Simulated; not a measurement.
Nudged elastic band run: Ti4ClO8

The input (input.yaml):

```yaml
crystal:
  lattice:
    - [6.520514, 0.0, 0.0]
    - [0.0, 5.9464, 0.0]
    - [0.0, 0.0, 16.25097]
  atoms:
    - { symbol: Ti, position: [0.0, 0.0, 0.0615348] }
    - { symbol: Ti, position: [0.5, 0.25, 0.0615348] }
    - { symbol: O, position: [-0.00076914, 0.00158793, 0.16888259] }
    - { symbol: O, position: [0.1947, 0.25, 0.0615348] }
    - { symbol: O, position: [0.5, 0.0, 0.1396559] }
    - { symbol: O, position: [0.8053, 0.25, 0.0615348] }
    - { symbol: Ti, position: [0.49653234, 0.00037254, 0.27683254] }
    - { symbol: Ti, position: [-0.00462419, 0.25096786, 0.2673945] }
    - { symbol: O, position: [0.50086162, -0.03055401, 0.3823764] }
    - { symbol: O, position: [0.69418023, 0.25411091, 0.26060761] }
    - { symbol: O, position: [0.99890419, -0.00105993, 0.329533] }
    - { symbol: O, position: [0.30455242, 0.25579378, 0.26290306] }
    - { symbol: Ti, position: [0.0, 0.5, 0.0615348] }
    - { symbol: Ti, position: [0.5, 0.75, 0.0615348] }
    - { symbol: O, position: [-0.00046075, 0.49824303, 0.16881846] }
    - { symbol: O, position: [0.1947, 0.75, 0.0615348] }
    - { symbol: O, position: [0.5, 0.5, 0.1396559] }
    - { symbol: O, position: [0.8053, 0.75, 0.0615348] }
    - { symbol: Ti, position: [0.49800192, 0.50211795, 0.2660007] }
    - { symbol: Ti, position: [0.00028933, 0.74996178, 0.26585481] }
    - { symbol: O, position: [0.48893708, 0.52368428, 0.38718405] }
    - { symbol: O, position: [0.69446879, 0.74394835, 0.25876967] }
    - { symbol: O, position: [0.99840964, 0.50155008, 0.32988001] }
    - { symbol: O, position: [0.30161176, 0.74595369, 0.2558078] }
    - { symbol: Cl, position: [0.60404344, 0.70278855, 0.44226212] }
    - { symbol: Cl, position: [0.75255861, 0.46578593, 0.52682838] }
basis:
  ecutwfc: 420.0
kpoints:
  mp_grid: { grid: [2, 2, 1] }
hamiltonian:
  xc: pbesol
  pseudopotentials: { kind: paw, paw: { folder: soft_1 } }
scf:
  occupations: { method: gaussian, width: 0.02 }
  lower_state_search: "off"
neb:
  images: 4
  f_tol: 0.05
  max_iterations: 15
  order_check: false
  climbing: immediate
  constraints: [{ sites: [0, 1, 3, 4, 5, 12, 13, 15, 16, 17] }]
  final_atoms:
    - { symbol: Ti, position: [0.0, 0.0, 0.06153479] }
    - { symbol: Ti, position: [0.50000004, 0.25, 0.06153479] }
    - { symbol: O, position: [-0.00026222, 2.38e-06, 0.16971341] }
    - { symbol: O, position: [0.19470001, 0.25, 0.06153479] }
    - { symbol: O, position: [0.50000004, 0.0, 0.13965592] }
    - { symbol: O, position: [0.80530006, 0.25, 0.06153479] }
    - { symbol: Ti, position: [0.50785792, 4.38e-06, 0.28204865] }
    - { symbol: Ti, position: [0.00681537, 0.26203515, 0.26184312] }
    - { symbol: O, position: [0.51879742, 4.63e-06, 0.38204109] }
    - { symbol: O, position: [0.70312695, 0.25901581, 0.25780405] }
    - { symbol: O, position: [0.98397108, 2.76e-06, 0.33702016] }
    - { symbol: O, position: [0.29626502, 0.25191524, 0.26115287] }
    - { symbol: Ti, position: [0.0, 0.5, 0.06153479] }
    - { symbol: Ti, position: [0.50000004, 0.75, 0.06153479] }
    - { symbol: O, position: [0.0030966, 0.49999712, 0.17072342] }
    - { symbol: O, position: [0.19470001, 0.75, 0.06153479] }
    - { symbol: O, position: [0.50000004, 0.5, 0.13965592] }
    - { symbol: O, position: [0.80530006, 0.75, 0.06153479] }
    - { symbol: Ti, position: [0.50740866, 0.50000486, 0.27219164] }
    - { symbol: Ti, position: [0.00680024, 0.73796214, 0.26183795] }
    - { symbol: O, position: [0.50516885, 0.5000322, 0.38353328] }
    - { symbol: O, position: [0.70315025, 0.74101313, 0.25779593] }
    - { symbol: O, position: [1.00191678, 0.50000393, 0.32906763] }
    - { symbol: O, position: [0.29628065, 0.74807, 0.2611568] }
    - { symbol: Cl, position: [1.06713867, 0.99997271, 0.43360486] }
    - { symbol: Cl, position: [0.65454259, 0.49962411, 0.46306146] }
```

Launched with:

```bash
$ dft run input.yaml --threads 2 --pin off --max-ram 5120MiB --backend cpu --events-out ev --progress --plain --runs-dir out
```

Output, in part (warnings, iteration lines):

```
NEB end point (image 0): max|allowed force component| = 2.830e-2 eV/Å (the criterion of neb.relax_end_points is 1.000e-2)
NEB end point (image 5): max|allowed force component| = 2.216e-2 eV/Å (the criterion of neb.relax_end_points is 1.000e-2)
NEB iter   1: max|band force component| = 3.612e0 eV/Å  barrier→ = 3.4221 eV  barrier← = 2.3215 eV  CI = image 2  Δτ_max = 0.2000 Å  (203 SCF iters)
NEB iter   2: max|band force component| = 2.698e0 eV/Å  barrier→ = 2.9479 eV  barrier← = 1.8473 eV  CI = image 2  Δτ_max = 0.2000 Å  (96 SCF iters)
NEB iter   3: max|band force component| = 1.449e0 eV/Å  barrier→ = 2.4380 eV  barrier← = 1.3374 eV  CI = image 2  Δτ_max = 0.2000 Å  (104 SCF iters)
NEB iter   4: max|band force component| = 3.034e0 eV/Å  barrier→ = 2.0532 eV  barrier← = 0.9526 eV  CI = image 2  Δτ_max = 0.0999 Å  (91 SCF iters)
NEB iter   5: max|band force component| = 1.667e0 eV/Å  barrier→ = 1.9378 eV  barrier← = 0.8371 eV  CI = image 2  Δτ_max = 0.2000 Å  (78 SCF iters)
NEB iter   6: max|band force component| = 9.853e-1 eV/Å  barrier→ = 1.8982 eV  barrier← = 0.7976 eV  CI = image 2  Δτ_max = 0.2000 Å  (75 SCF iters)
NEB iter   7: max|band force component| = 8.948e-1 eV/Å  barrier→ = 1.8944 eV  barrier← = 0.7938 eV  CI = image 2  Δτ_max = 0.2000 Å  (80 SCF iters)
NEB iter   8: max|band force component| = 1.231e0 eV/Å  barrier→ = 1.8384 eV  barrier← = 0.7378 eV  CI = image 2  Δτ_max = 0.1036 Å  (82 SCF iters)
NEB iter   9: max|band force component| = 1.012e0 eV/Å  barrier→ = 1.8088 eV  barrier← = 0.7082 eV  CI = image 2  Δτ_max = 0.0502 Å  (82 SCF iters)
NEB iter  10: max|band force component| = 7.665e-1 eV/Å  barrier→ = 1.7977 eV  barrier← = 0.6971 eV  CI = image 2  Δτ_max = 0.1016 Å  (81 SCF iters)
NEB iter  11: max|band force component| = 7.470e-1 eV/Å  barrier→ = 1.7568 eV  barrier← = 0.6562 eV  CI = image 2  Δτ_max = 0.2000 Å  (86 SCF iters)
NEB iter  12: max|band force component| = 1.508e0 eV/Å  barrier→ = 1.5704 eV  barrier← = 0.4698 eV  CI = image 2  Δτ_max = 0.2000 Å  (93 SCF iters)
NEB iter  13: max|band force component| = 4.179e0 eV/Å  barrier→ = 1.4894 eV  barrier← = 0.3887 eV  CI = image 2  Δτ_max = 0.1003 Å  (96 SCF iters)
NEB iter  14: max|band force component| = 2.137e0 eV/Å  barrier→ = 1.4486 eV  barrier← = 0.3480 eV  CI = image 2  Δτ_max = 0.2000 Å  (83 SCF iters)
NEB iter  15: max|band force component| = 1.484e0 eV/Å  barrier→ = 1.3359 eV  barrier← = 0.2353 eV  CI = image 2  Δτ_max = 0.1999 Å  (84 SCF iters)
Error: NEB band did not converge after 15 iterations: max|band force component| = 1.48e0 eV/Å (threshold 5.0e-2); raise `neb.max_iterations` in a new run, which can start from the last band evaluated (`neb.initial_path`, with `crystal.atoms` and `neb.final_atoms` set to its first and last images), …
```

It did not converge within its limit. The band didn't meet its force threshold, so its energies are provisional: the largest band force was still 1.48 eV/Å, and over the last iterations the top moved between 1.34 and 1.49 eV. Neighbouring images lie up to 1.8 Å apart, so the band is torn or far too coarse. Inner images lie below an end point, which means an intermediate or an end that isn't the lowest structure nearby. Limits of this set-up: coarse k mesh, thin slab, slab without dipole correction, no dispersion correction for a molecule that may bind weakly, PAW files made for another functional.

Final band (atoms are numbered from 1 in the order of the input):

```tsv
image	path coordinate (Å)	energy (eV)	O21–Cl25 (Å)	Cl25–Cl26 (Å)	O11–Cl25 (Å)
0	0.00	0.00	1.58	2.19	3.62
1	0.79	0.66	1.71	2.12	3.41
2	1.58	1.34	2.51	2.15	3.19
3	3.38	0.77	3.13	2.12	2.99
4	5.17	1.22	4.02	3.66	1.67
5	6.97	1.10	4.20	4.04	1.66
```

Run time: 20 min on 2 threads of Arm Neoverse V2, with other jobs on the host, peak memory 2 GiB.
